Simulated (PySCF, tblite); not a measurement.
**C2H14Ge2N2Si: geometry, infrared bands and NMR shifts**

Aim: predict the infrared bands and NMR shifts of C2H14Ge2N2Si (`CN(C)[Si](N)([GeH3])[GeH3]`).

The runs use tblite 0.8.0 and PySCF 2.14.0, with density-fitted response routines of our own; the level of theory stands in each step. All values are computed, except where a source is named. Atoms count from 0, in the outputs and in this text.

## 1. Starting geometry

21 atoms, charge 0, multiplicity 1; geometry from: force field or distance geometry start.

Bonds of the start (Å): C0–N1 1.42, N1–C2 1.46, N1–Si3 1.78, Si3–N4 1.82, Si3–Ge5 2.32, Si3–Ge6 2.30, C0–H7 1.12, C0–H8 1.12, C0–H9 1.09, C2–H10 1.12, C2–H11 1.11, C2–H12 1.11, N4–H13 1.05, N4–H14 1.04, Ge5–H15 1.55, Ge5–H16 1.56, Ge5–H17 1.53, Ge6–H18 1.54, Ge6–H19 1.54, Ge6–H20 1.56.

## 2. Relaxing the molecule with GFN2-xTB

The job: settings as JSON, then the geometry in Å.

```
{"job": {"kind": "relax", "xc": "GFN2-xTB", "basis": "xTB"}, "charge": 0, "multiplicity": 1}
C     -1.593800     0.220300    -1.359000
N     -0.792700    -0.722600    -0.664300
C     -1.598700    -1.500600     0.279100
Si     0.541300    -0.006300     0.267100
N      0.470900    -0.534300     2.005000
Ge     2.564500    -0.820100    -0.515100
Ge     0.373100     2.279600     0.110500
H     -2.430500     0.643200    -0.751900
H     -2.085600    -0.349300    -2.188700
H     -1.046200     1.037900    -1.825400
H     -2.356400    -2.114500    -0.263200
H     -2.081100    -0.860300     1.052200
H     -0.892700    -2.168900     0.815800
H      1.415000    -0.284300     2.397500
H     -0.285300     0.021100     2.452500
H      2.300500    -2.276100    -0.988100
H      3.603500    -0.857800     0.649000
H      3.101800    -0.026800    -1.709000
H      0.449600     2.874500     1.534100
H      1.393300     2.878700    -0.868800
H     -1.059600     2.583500    -0.429800
```

Run with:

```sh
OMP_NUM_THREADS=1 python probes_run.py task.json out
```

This one command runs all jobs of the session in turn.

Log:

```text
step      E/eV     max force
  0    -621.44292    2.061
  1    -621.69231    1.263
  2    -621.86768    0.767
  3    -621.94461    0.949
  4    -622.03961    0.532
  5    -622.07979    0.434
  6    -622.12459    0.623
  7    -622.17513    0.826
  8    -622.23035    0.689
  9    -622.27525    0.580
 10    -622.30635    0.507
 11    -622.32456    0.384
 12    -622.33827    0.375
 13    -622.34890    0.236
 14    -622.35573    0.186
 15    -622.36059    0.155
 16    -622.36494    0.183
 17    -622.36906    0.167
 18    -622.37294    0.155
 19    -622.37670    0.154
 20    -622.38050    0.129
 21    -622.38430    0.135
 22    -622.38775    0.120
 23    -622.39050    0.093
 24    -622.39275    0.097
 25    -622.39501    0.108
 26    -622.39764    0.131
 27    -622.40081    0.136
 28    -622.40403    0.105
 29    -622.40632    0.082
 30    -622.40755    0.060
 31    -622.40835    0.068
 32    -622.40942    0.069
 33    -622.41116    0.110
 34    -622.41341    0.121
 35    -622.41557    0.106
 36    -622.41724    0.103
 37    -622.41855    0.088
 38    -622.41997    0.080
 39    -622.42154    0.080
 40    -622.42289    0.087
 41    -622.42406    0.089
 42    -622.42529    0.080
 43    -622.42658    0.087
 44    -622.42779    0.072
 45    -622.42881    0.068
 46    -622.42973    0.107
 47    -622.43018    0.101
 48    -622.43137    0.081
 49    -622.43216    0.049
 50    -622.43310    0.049
 51    -622.43378    0.062
 52    -622.43474    0.068
 53    -622.43565    0.071
 54    -622.43687    0.068
 55    -622.43797    0.079
 56    -622.43976    0.113
 57    -622.44191    0.120
 58    -622.44363    0.100
 59    -622.44440    0.142
 60    -622.44587    0.074
 61    -622.44654    0.057
 62    -622.44741    0.057
 63    -622.44800    0.064
 64    -622.44857    0.057
 65    -622.44916    0.064
 66    -622.45001    0.067
 67    -622.45106    0.081
 68    -622.45228    0.109
 69    -622.45359    0.126
 70    -622.45517    0.117
 71    -622.45607    0.165
 72    -622.45843    0.131
 73    -622.46013    0.088
 74    -622.46329    0.096
 75    -622.46453    0.072
 76    -622.46644    0.061
 77    -622.46752    0.060
 78    -622.46815    0.064
 79    -622.46918    0.092
 80    -622.47017    0.096
 81    -622.47156    0.095
 82    -622.47348    0.091
 83    -622.47500    0.090
 84    -622.47711    0.097
 85    -622.47932    0.177
 86    -622.48167    0.180
 87    -622.48451    0.186
 88    -622.48838    0.106
 89    -622.49014    0.174
 90    -622.49291    0.106
 91    -622.49481    0.098
 92    -622.49674    0.085
 93    -622.49761    0.089
 94    -622.49972    0.084
 95    -622.50265    0.096
 96    -622.50481    0.112
 97    -622.50709    0.108
 98    -622.50835    0.113
 99    -622.50702    0.183
100    -622.50967    0.050
101    -622.51004    0.042
102    -622.51079    0.059
103    -622.51119    0.035
104    -622.51155    0.042
105    -622.51185    0.043
106    -622.51212    0.042
107    -622.51248    0.036
108    -622.51281    0.055
109    -622.51308    0.047
110    -622.51337    0.037
111    -622.51380    0.048
112    -622.51447    0.064
113    -622.51535    0.062
114    -622.51616    0.055
115    -622.51677    0.054
116    -622.51728    0.049
117    -622.51778    0.041
118    -622.51829    0.052
119    -622.51879    0.054
120    -622.51924    0.041
121    -622.51968    0.045
122    -622.52011    0.046
123    -622.52052    0.056
124    -622.52088    0.040
125    -622.52119    0.042
126    -622.52150    0.047
127    -622.52183    0.057
128    -622.52219    0.060
129    -622.52253    0.038
130    -622.52278    0.033
131    -622.52296    0.029
132    -622.52309    0.033
133    -622.52319    0.023
134    -622.52327    0.022
135    -622.52333    0.019
136    -622.52340    0.018
137    -622.52350    0.022
138    -622.52365    0.030
139    -622.52387    0.040
140    -622.52414    0.040
141    -622.52438    0.041
142    -622.52457    0.036
143    -622.52473    0.026
144    -622.52487    0.034
145    -622.52499    0.029
146    -622.52510    0.019
147    -622.52520    0.020
148    -622.52528    0.030
149    -622.52536    0.033
150    -622.52542    0.027
151    -622.52547    0.015
152    -622.52553    0.023
153    -622.52560    0.027
154    -622.52569    0.025
155    -622.52579    0.022
156    -622.52590    0.023
157    -622.52598    0.017
158    -622.52603    0.014
159    -622.52606    0.011
160    -622.52609    0.012
161    -622.52613    0.015
162    -622.52619    0.017
163    -622.52627    0.021
164    -622.52637    0.022
165    -622.52646    0.026
166    -622.52655    0.024
167    -622.52665    0.022
168    -622.52677    0.032
169    -622.52695    0.045
170    -622.52718    0.049
171    -622.52743    0.036
172    -622.52765    0.036
173    -622.52782    0.030
174    -622.52794    0.028
175    -622.52805    0.025
176    -622.52818    0.024
177    -622.52833    0.023
178    -622.52847    0.028
179    -622.52863    0.032
180    -622.52880    0.030
181    -622.52897    0.027
182    -622.52913    0.026
183    -622.52924    0.025
184    -622.52933    0.023
185    -622.52942    0.015
186    -622.52953    0.020
187    -622.52965    0.022
188    -622.52977    0.026
189    -622.52988    0.025
190    -622.53000    0.023
191    -622.53012    0.023
192    -622.53026    0.024
193    -622.53042    0.031
194    -622.53063    0.047
195    -622.53091    0.058
196    -622.53123    0.060
197    -622.53171    0.042
198    -622.53230    0.039
199    -622.53254    0.030
200    -622.53274    0.025
201    -622.53286    0.031
202    -622.53297    0.023
203    -622.53316    0.020
204    -622.53326    0.025
205    -622.53335    0.020
206    -622.53342    0.013
207    -622.53347    0.013
208    -622.53353    0.015
209    -622.53362    0.023
210    -622.53373    0.029
211    -622.53386    0.026
212    -622.53395    0.017
213    -622.53403    0.027
214    -622.53411    0.022
215    -622.53422    0.025
216    -622.53437    0.031
217    -622.53447    0.030
218    -622.53457    0.019
219    -622.53464    0.016
220    -622.53471    0.013
221    -622.53477    0.017
222    -622.53481    0.013
223    -622.53484    0.011
224    -622.53486    0.012
225    -622.53488    0.011
226    -622.53490    0.010
```

Hardware: 1 thread of Arm Neoverse N1, shared host.

Step by step: (not every step is listed)

```csv
step,energy from step 0 (eV),largest force (eV/Å)
0,0.0000,2.0615
1,-0.2494,1.2626
2,-0.4248,0.7671
3,-0.5017,0.9491
4,-0.5967,0.5320
5,-0.6369,0.4338
6,-0.6817,0.6233
7,-0.7322,0.8257
8,-0.7874,0.6892
29,-0.9634,0.0816
50,-0.9902,0.0495
71,-1.0131,0.1646
92,-1.0538,0.0851
113,-1.0724,0.0617
134,-1.0804,0.0224
155,-1.0829,0.0218
176,-1.0853,0.0240
197,-1.0888,0.0424
218,-1.0917,0.0191
221,-1.0919,0.0169
222,-1.0919,0.0129
223,-1.0919,0.0110
224,-1.0919,0.0116
225,-1.0920,0.0106
226,-1.0920,0.0100
```

Distances of close pairs at the start and the end, largest changes first:

```csv
bond,before (Å),after (Å),change (Å)
Si3–N4,1.818,1.730,-0.088
Ge5–H16,1.561,1.503,-0.058
Ge6–H20,1.561,1.504,-0.057
N1–Si3,1.778,1.724,-0.053
Si3–Ge6,2.297,2.347,+0.050
Ge5–H15,1.553,1.504,-0.049
N4–H13,1.053,1.007,-0.045
Si3–Ge5,2.317,2.357,+0.040
```

The end geometry stands in the next job.

## 3. Infrared spectrum with GFN2-xTB

The job: settings as JSON, then the geometry in Å.

```
{"job": {"kind": "ir", "xc": "GFN2-xTB", "basis": "xTB"}, "charge": 0, "multiplicity": 1}
C     -1.777866     0.204185    -1.224377
N     -1.128666    -0.350281    -0.067107
C     -1.407521    -1.753693     0.100638
Si     0.410172     0.220634     0.461308
N      0.432169    -0.171930     2.145776
Ge     2.243157    -0.972655    -0.417162
Ge     0.517076     2.521389     0.009160
H     -2.859163     0.064210    -1.143095
H     -1.442471    -0.273506    -2.155166
H     -1.573017     1.273672    -1.287141
H     -1.020567    -2.347656    -0.738284
H     -2.486306    -1.912356     0.165420
H     -0.942431    -2.099570     1.019094
H      1.323389    -0.213347     2.613115
H     -0.254480     0.253160     2.749847
H      1.909102    -1.956334    -1.504947
H      3.008293    -1.820628     0.560068
H      3.323362    -0.145289    -1.058508
H      1.694917     3.179669     0.675027
H      0.656582     2.971491    -1.418476
H     -0.634651     3.345780     0.514337
```

Log:

```text
mode    cm-1     km/mol
  1      23.7      0.53
  2      45.2      0.77
  3      61.7      2.53
  4      75.2      0.88
  5      92.9      0.88
  6     116.1      2.45
  7     141.6     11.60
  8     159.7      0.87
  9     179.8      7.79
 10     191.8      5.07
 11     206.8      7.17
 12     242.8      1.69
 13     276.2     15.69
 14     303.8     33.56
 15     336.6     19.60
 16     347.9      6.01
 17     361.5     34.17
 18     385.2     35.61
 19     414.3     13.84
 20     452.8     75.67
 21     516.9    286.13
 22     695.4     65.43
 23     784.8    905.81
 24     806.8    357.98
 25     829.2    260.65
 26     872.5      4.85
 27     885.7     35.37
 28     890.7     95.29
 29     893.9    193.13
 30     900.5    203.87
 31    1027.1     95.99
 32    1054.0      5.18
 33    1087.2      0.67
 34    1129.4      6.31
 35    1207.2     42.12
 36    1292.4     58.13
 37    1412.2      0.14
 38    1422.5      0.04
 39    1470.3      1.57
 40    1484.3      6.88
 41    1494.7      6.48
 42    1503.6     60.21
 43    1506.1      3.94
 44    1900.9    328.41
 45    1903.0    224.85
 46    1992.8    203.43
 47    1995.8    204.96
 48    2003.4    983.28
 49    2005.7    856.35
 50    2872.9     30.69
 51    2876.2     94.49
 52    2955.8     39.30
 53    2964.9     62.18
 54    2982.9     47.96
 55    3044.8     21.49
 56    3451.2      6.35
 57    3495.2      2.15
```

Hardware: 1 thread of Arm Neoverse N1, shared host.

The strongest bands and the atoms that carry them (share of the mass-weighted mode):

```csv
cm⁻¹,km/mol,atoms
517,286.1,"H14 40 %, H13 31 %, N4 20 %"
785,905.8,"H14 17 %, H13 14 %, H17 14 %, H15 13 %"
807,358.0,"H14 23 %, H20 15 %, H13 14 %, H19 14 %"
829,260.6,"H16 17 %, H17 16 %, H15 13 %, H20 11 %"
1901,328.4,"H20 32 %, H19 32 %, H18 31 %"
1903,224.8,"H15 33 %, H16 31 %, H17 31 %"
2003,983.3,"H18 34 %, H15 31 %, H17 13 %, H20 11 %"
2006,856.4,"H16 31 %, H19 25 %, H17 24 %, H20 17 %"
```

## 4. Shielding tensors: PBE0/pcSseg-1

Same as in step 3 but for these lines:

```diff
@@ -1,2 +1,2 @@
-{"job": {"kind": "ir", "xc": "GFN2-xTB", "basis": "xTB"}, "charge": 0, "multiplicity": 1}
+{"job": {"kind": "nmr", "xc": "PBE0", "basis": "pcSseg-1"}, "charge": 0, "multiplicity": 1}
 C     -1.777866     0.204185    -1.224377
```

With the program's defaults for keys left out, this is: GIAO PBE0/pcSseg-1 NMR shielding, non-relativistic, gas phase.

Log:

```text
coarse grid: 76456 points
cycle   1  E = -4636.2033639801  dE = -7.755e-01  |g| = 1.245e+00  |ddm| = 4.289e+00
cycle   2  E = -4636.1161797846  dE =  8.718e-02  |g| = 1.315e+00  |ddm| = 1.637e+00
cycle   3  E = -4636.3127779893  dE = -1.966e-01  |g| = 2.136e-01  |ddm| = 1.281e+00
cycle   4  E = -4636.3219765132  dE = -9.199e-03  |g| = 7.262e-02  |ddm| = 3.117e-01
cycle   5  E = -4636.3228143623  dE = -8.378e-04  |g| = 1.119e-02  |ddm| = 7.639e-02
cycle   6  E = -4636.3228360446  dE = -2.168e-05  |g| = 4.547e-03  |ddm| = 1.581e-02
cycle   7  E = -4636.3228403075  dE = -4.263e-06  |g| = 9.923e-04  |ddm| = 5.320e-03
final grid: 157616 points
cycle   8  E = -4636.3228827108  dE =  9.338e-08  |g| = 1.414e-03  |ddm| = 3.369e-03
cycle   9  E = -4636.3228821117  dE =  5.991e-07  |g| = 2.237e-03  |ddm| = 3.804e-03
cycle  10  E = -4636.3228831164  dE = -1.005e-06  |g| = 1.333e-04  |ddm| = 2.315e-03
cycle  11  E = -4636.3228831196  dE = -3.197e-09  |g| = 2.467e-05  |ddm| = 1.389e-04
cycle  12  E = -4636.3228831197  dE = -9.459e-11  |g| = 2.885e-06  |ddm| = 2.628e-05
converged SCF energy = -4636.3228831197

GIAO shielding tensors (ppm)
atom      isotropic    diamagn.    paramagn.     s11        s22        s33       span
  0 C      144.827     246.528    -101.700    126.097    126.790    181.595     55.497
  1 N      233.524     328.605     -95.081    203.269    243.359    253.945     50.676
  2 C      148.561     245.819     -97.257    122.119    138.226    185.339     63.220
  3 Si     350.516     879.794    -529.278    312.393    338.482    400.674     88.281
  4 N      235.122     317.730     -82.609    194.477    241.954    268.935     74.458
  5 Ge    1743.218    2758.759   -1015.541   1693.511   1762.221   1773.922     80.410
  6 Ge    1712.645    2759.968   -1047.323   1690.025   1697.092   1750.819     60.794
  7 H       29.152      29.466      -0.315     24.802     26.023     36.631     11.829
  8 H       29.301      30.438      -1.137     24.744     27.290     35.869     11.125
  9 H       28.891      31.410      -2.519     22.486     31.148     33.038     10.552
 10 H       29.440      30.210      -0.771     24.145     28.365     35.809     11.664
 11 H       29.399      29.220       0.179     24.533     26.604     37.060     12.527
 12 H       28.051      30.133      -2.082     22.735     28.037     33.380     10.645
 13 H       31.421      31.556      -0.135     24.114     28.427     41.721     17.607
 14 H       31.165      31.588      -0.423     24.244     27.047     42.206     17.962
 15 H       28.543      30.596      -2.053     21.421     24.123     40.087     18.666
 16 H       28.867      30.449      -1.582     22.020     23.434     41.146     19.125
 17 H       28.878      30.573      -1.695     21.863     24.026     40.744     18.881
 18 H       28.765      30.479      -1.714     22.228     23.478     40.589     18.361
 19 H       28.446      31.035      -2.589     21.977     23.259     40.102     18.125
 20 H       28.547      30.896      -2.349     21.926     23.216     40.500     18.574
```

It took 2 min on 1 thread of Arm Neoverse N1, shared host; peak memory 1.2 GiB.

The references, computed at this level on geometries of the same kind, shield at (ppm): ¹H TMS 31.72, ¹³C TMS 186.9, ²⁹Si TMS 349.2, ¹⁵N NH3 267.7, ⁷³Ge GeMe4 1331. Their shielding less the atom's gives the shift. The references are single molecules in the gas phase, so shifts against H2O, NH3, PH3, H3PO4 or CFCl3 are not on the usual liquid scales and can be off by tens of ppm. Atoms listed in one row are averaged.

```csv
atoms,environment,σ (ppm),δ (ppm)
"C0, C2",methyl carbon bonded to N,146.7,40.2
"H15, H16, H17, H18, H19, H20",hydrogen on a germanium bonded to Si,28.67,3.04
"H7, H8, H9, H10, H11, H12",hydrogen on a methyl carbon bonded to N,29.04,2.68
"H13, H14",hydrogen on a nitrogen bonded to Si,31.29,0.42
N1,"nitrogen bonded to 2 C, Si",233.5,34.2
N4,"nitrogen bonded to Si, 2 H",235.1,32.6
Si3,"silicon bonded to 2 Ge, 2 N",350.5,-1.4
"Ge5, Ge6","germanium bonded to Si, 3 H",1728,-397
```

The run also stored atomic charges by several schemes (e):

```csv
atoms,Mulliken,IAO,Hirshfeld,ESP fit
"C0, C2",-0.09,-0.30,-0.07,-0.36
N1,-0.78,-0.49,-0.17,-0.16
Si3,1.00,0.81,0.29,0.52
N4,-0.63,-0.83,-0.31,-0.97
"Ge5, Ge6",-0.26,0.10,0.17,0.02
```

Mayer bond orders: C0–N1 0.98, N1–C2 0.96, N1–Si3 0.95, Si3–N4 1.00, Si3–Ge5 0.80, Si3–Ge6 0.81.

## 5. Results

| quantity | value |
| --- | --- |
| strongest single infrared mode (GFN2-xTB) | 2003 cm⁻¹, 983 km/mol |
| zero-point energy (GFN2-xTB) | 94.4 kcal/mol |
| ¹³C shifts against TMS (PBE0/pcSseg-1, means over atoms taken as alike) | 40.2 ppm |
| ¹H shifts against TMS (PBE0/pcSseg-1, means over atoms taken as alike) | 3.04, 2.68, 0.42 ppm |
| ¹⁵N shifts against NH3 (PBE0/pcSseg-1) | 34.2, 32.6 ppm |
| ²⁹Si shifts against TMS (PBE0/pcSseg-1) | -1.4 ppm |
| ⁷³Ge shifts against GeMe4 (PBE0/pcSseg-1, means over atoms taken as alike) | -397 ppm |

What this shows: The optimisation took 226 steps and gained 1.092 eV; among the close pairs (by a distance rule), Si3–N4 changed most, from 1.818 to 1.730 Å. All 57 modes are real, so the xTB geometry is a minimum. Unscaled tight-binding wavenumbers are off by several per cent, some by more. Its intensities can rank the bands wrongly. At PBE0/pcSseg-1: The widest tensor belongs to Si3: span 88 ppm, with a paramagnetic part of -529 ppm. Spin-orbit coupling is left out, which matters for shieldings and couplings at and beside the heavy atoms.
